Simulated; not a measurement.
# Th⁺ in [Rn] 6d1 7s1.5 7p0.5: an all-electron calculation

Wanted: eigenvalues, radial structure and energy terms of the thorium ion Th+.

Method: scalar-relativistic Kohn-Sham, PBEsol, spin-polarised, spherical densities, finite nucleus; open shells are filled with parallel spins first. Code: a radial shooting solver on a logarithmic mesh, Libxc functionals.

### Step 1. The system

```
element            : thorium (Z = 90)
charge             : +1
electrons          : 89
configuration      : [Rn] 6d1 7s1.5 7p0.5
nuclear rms radius : 5.7848 fm
```

In the logs a row gives level, spin channel, occupation and eigenvalue; Etot, Ekin, Encl (electron-nucleus), Eh (Hartree) and Exc are energies, all in hartree; err is the last residual, it the number of iterations.

### Step 2. Self-consistent calculation

Settings of this run:

```text
Z 90
configuration [Rn] 6d1 7s1.5 7p0.5 7d0
relativity scalar-relativistic
functional pbe_sol,pbe_sol
spin polarised
nucleus finite rms 5.7848 fm
c 137.035999084
```

The program printed:

```text
1s      1   1.0000       -4038.10973757
2s      1   1.0000        -749.16586163
2p      1   3.0000        -627.55008765
3s      1   1.0000        -187.99954061
3p      1   3.0000        -154.02279979
3d      1   5.0000        -123.41561629
4s      1   1.0000         -47.47626783
4p      1   3.0000         -36.35948556
4d      1   5.0000         -24.79465670
4f      1   7.0000         -12.40977192
5s      1   1.0000         -10.69563015
5p      1   3.0000          -7.30232028
5d      1   5.0000          -3.64081041
6s      1   1.0000          -1.98685642
6p      1   3.0000          -1.15570968
6d      1   1.0000          -0.38266614
7s      1   1.0000          -0.40143938
7p      1   0.5000          -0.24083996
7d      1   0.0000          -0.09424791
1s      2   1.0000       -4038.10951674
2s      2   1.0000        -749.16512468
2p      2   3.0000        -627.54943579
3s      2   1.0000        -187.99911797
3p      2   3.0000        -154.02235251
3d      2   5.0000        -123.41501382
4s      2   1.0000         -47.47551185
4p      2   3.0000         -36.35872707
4d      2   5.0000         -24.79377631
4f      2   7.0000         -12.40883355
5s      2   1.0000         -10.69327823
5p      2   3.0000          -7.30000547
5d      2   5.0000          -3.63822543
6s      2   1.0000          -1.97689571
6p      2   3.0000          -1.13800693
6d      2   0.0000          -0.34905234
7s      2   0.5000          -0.36249389
7p      2   0.0000          -0.20790247
7d      2   0.0000          -0.07680688
Etot -26426.627814472246
Ekin 30765.846086880832
Encl -66592.00009046649
Eh 9846.028879505742
Exc -446.5026903923291
err 1.5392306716509704e-08
it 14
```

### Step 3. Orbitals and density

Radial moments (bohr):

```
  level  occupation  energy (eV)      <r>  outermost maximum (interpolated)  90 % within  nodes
  1s up           1      -109883  0.01411                           0.00846       0.0261      0
1s down           1      -109883  0.01411                           0.00846       0.0261      0
  2s up           1       -20386  0.05925                            0.0500       0.0925      1
2s down           1       -20386  0.05925                            0.0500       0.0925      1
  2p up           3     -17076.5  0.05487                            0.0424       0.0897      0
2p down           3     -17076.5  0.05487                            0.0424       0.0897      0
  3s up           1      -5115.7   0.1528                             0.141        0.224      2
3s down           1      -5115.7   0.1528                             0.141        0.224      2
  3p up           3      -4191.2   0.1565                             0.143        0.234      1
3p down           3      -4191.2   0.1565                             0.143        0.234      1
  3d up           5      -3358.3   0.1422                             0.117        0.220      0
3d down           5      -3358.3   0.1422                             0.117        0.220      0
  4s up           1      -1291.9   0.3319                             0.315        0.475      3
4s down           1      -1291.9   0.3319                             0.315        0.475      3
  4p up           3      -989.39   0.3566                             0.336        0.515      2
4p down           3      -989.37   0.3566                             0.336        0.515      2
  4d up           5      -674.70   0.3707                             0.339        0.549      1
4d down           5      -674.67   0.3707                             0.339        0.549      1
  4f up           7      -337.69   0.3702                             0.296        0.576      0
4f down           7      -337.66   0.3702                             0.296        0.576      0
  5s up           1      -291.04   0.6975                             0.660        0.985      4
5s down           1      -290.98   0.6975                             0.660        0.985      4
  5p up           3      -198.71   0.7848                             0.733         1.12      3
5p down           3      -198.64   0.7848                             0.733         1.12      3
  5d up           5      -99.071   0.9289                             0.834         1.35      2
5d down           5      -99.001   0.9286                             0.834         1.35      2
  6s up           1      -54.065    1.532                              1.41         2.17      5
6s down           1      -53.794    1.527                              1.41         2.16      5
  6p up           3      -31.448    1.864                              1.67         2.68      4
6p down           3      -30.967    1.851                              1.67         2.65      4
  7s up           1      -10.924    3.668                              3.33         5.21      6
  6d up           1      -10.413    2.833                              2.35         4.24      3
7s down         0.5       -9.864    3.697                              3.32         5.28      6
6d down           0       -9.498    2.804                              2.32         4.21      3
  7p up         0.5       -6.554    4.695                              4.24         6.70      5
7p down           0       -5.657    4.842                              4.31         6.96      5
```

The radial density on a logarithmic grid:

```
r (bohr)  4πr²ρ (e/bohr)
0.000560           8.803
0.000912           17.34
 0.00149           32.70
 0.00242           57.58
 0.00391           90.44
 0.00637           121.0
  0.0104           127.7
  0.0169           114.0
  0.0275           138.2
  0.0449           175.5
  0.0731           139.6
   0.118           167.8
   0.192           107.3
   0.313           119.1
   0.511           49.18
   0.832           29.76
    1.35           10.64
    2.21           4.091
    3.57           1.108
    5.81          0.1948
```

Radial Coulomb (F) and exchange (G) integrals, eV:

```
integral  shells  value
      F0  7p, 7p  5.217
      F2  7p, 7p  2.890
      F0  7p, 6d  6.125
      F2  7p, 6d  2.494
      G1  7p, 6d  1.498
      G3  7p, 6d  1.152
      F0  7p, 7s  5.766
      G1  7p, 7s  3.330
      F0  7p, 6p  6.502
      F2  7p, 6p  1.711
```

X-ray form factor f at sin θ/λ (1/Å): 0.05: 87.40, 0.15: 79.27, 0.25: 70.86, 0.4: 60.12, 0.6: 49.16, 1: 34.35, 1.5: 23.38.

### Step 4. Summary of results

| quantity | value |
| --- | --- |
| total energy | -26426.6278 hartree |
| exchange-correlation share of it | 1.69 % |
| −T/E | 1.1642 |
| highest occupied level | 7p up, -6.554 eV |
| most extended occupied level | 7p up, <r> = 4.70 bohr |
| radius at density 0.001 e/bohr³ | 5.20 bohr |
| maxima of the radial density | 4 |

7 principal shells are occupied and 4 maxima appear in the radial density; where shells overlap, one shows as a shoulder or not at all. −T/E is 1.164: with relativity the kinetic term as defined here no longer equals −E. This is not the tabulated ground configuration, so its levels and sizes aren't those of the ground state, and no measured value stands beside it.

The run behind this took 0.26 s on one thread (processor not recorded).
